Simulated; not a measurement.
This script for an atomisation energy of C₂H₇BSe, SMILES CCB[SeH] with the program's Python interface holds a mistake.

`c2h7bse.py`:
```python
"""Energy to split C2H7BSe into its atoms."""

from collections import Counter

import dft as az


def energy_of(molecule, charge=0, unpaired=0):
    calc = molecule.calculation().basis(gaussian="cc-pVDZ").functional("pbe")
    if charge:
        calc = calc.charge(charge)
    if unpaired:
        calc = calc.spin("collinear", total=unpaired)
    report = calc.run().report
    if report["published_state_doubts"]:
        print("  doubts:", report["published_state_doubts"])
    return report["free_energy_ev"]

GEOMETRY = """
C    -0.55800    1.26320    0.01610
C    -0.10540    0.06450    0.73240
B     0.92410   -0.73430   -0.16060
Se    0.47800   -1.58390   -1.88600
H    -1.12830    1.01790   -0.95150
H    -1.32350    1.86760    0.65370
H     0.26480    1.99210   -0.23180
H    -0.91820   -0.58370    0.96200
H     0.38570    0.39050    1.72720
H     2.06310   -0.87990    0.27140
H    -0.03900   -5.66715   -2.19931
"""


def main() -> None:
    c2h7bse = az.Crystal.molecule()
    for line in GEOMETRY.strip().splitlines():
        symbol, *xyz = line.split()
        c2h7bse = c2h7bse.atom(symbol, [float(v) for v in xyz])

    # unpaired electrons of the ground-state atoms
    unpaired = {"C": 2, "B": 1, "Se": 2, "H": 1}
    counts = Counter(site.symbol for site in c2h7bse.cartesian_sites)
    atom_energy = {s: energy_of(az.Crystal.molecule().atom(s, (0, 0, 0)), 0, unpaired[s]) for s in counts}
    whole = energy_of(c2h7bse, 0, 0)
    for s, e in atom_energy.items():
        print(f"{s:2s} x{counts[s]}  {e:14.5f} eV")
    print(f"C2H7BSe: {whole:.5f} eV")
    split = sum(counts[s] * e for s, e in atom_energy.items()) - whole
    print(f"atomisation energy (no zero-point term): {23.060548 * split:.1f} kcal/mol, {split / sum(counts.values()):.3f} eV an atom")


if __name__ == "__main__":
    main()
```

Running `python c2h7bse.py` prints:
```text
C  x2     -1028.27851 eV
B  x1      -669.59631 eV
Se x1    -65337.17072 eV
H  x7       -13.56836 eV
C2H7BSe: -68194.64996 eV
atomisation energy (no zero-point term): 838.2 kcal/mol, 3.304 eV an atom
```

No error stopped it. What is wrong with the input all the same?

The fault: one atom is pulled far from the rest. The change:

```diff
--- before
+++ after
@@ -29,3 +29,3 @@
 H     2.06310   -0.87990    0.27140
-H    -0.03900   -5.66715   -2.19931
+H    -0.01680   -2.87110   -1.11230
 """
```

After the fix:

```console
$ python c2h7bse.py
C  x2     -1028.27851 eV
B  x1      -669.59631 eV
Se x1    -65337.17072 eV
H  x7       -13.56836 eV
C2H7BSe: -68198.60854 eV
atomisation energy (no zero-point term): 929.5 kcal/mol, 3.664 eV an atom
```

Total energies depend on the basis set; only differences at equal settings carry meaning. The geometry is a force-field or estimated start, not a minimum of this method, and the basis set is short of its limit. All parts are taken at fixed geometry, without zero-point energy. This functional overbinds, so such energies come out a few per cent too high (LDA far more). The spin-orbit lowering of heavy atoms is left out. Finished in 4.6 s on 1 thread of Arm Neoverse V1, on a shared host, peak memory 0.2 GiB.
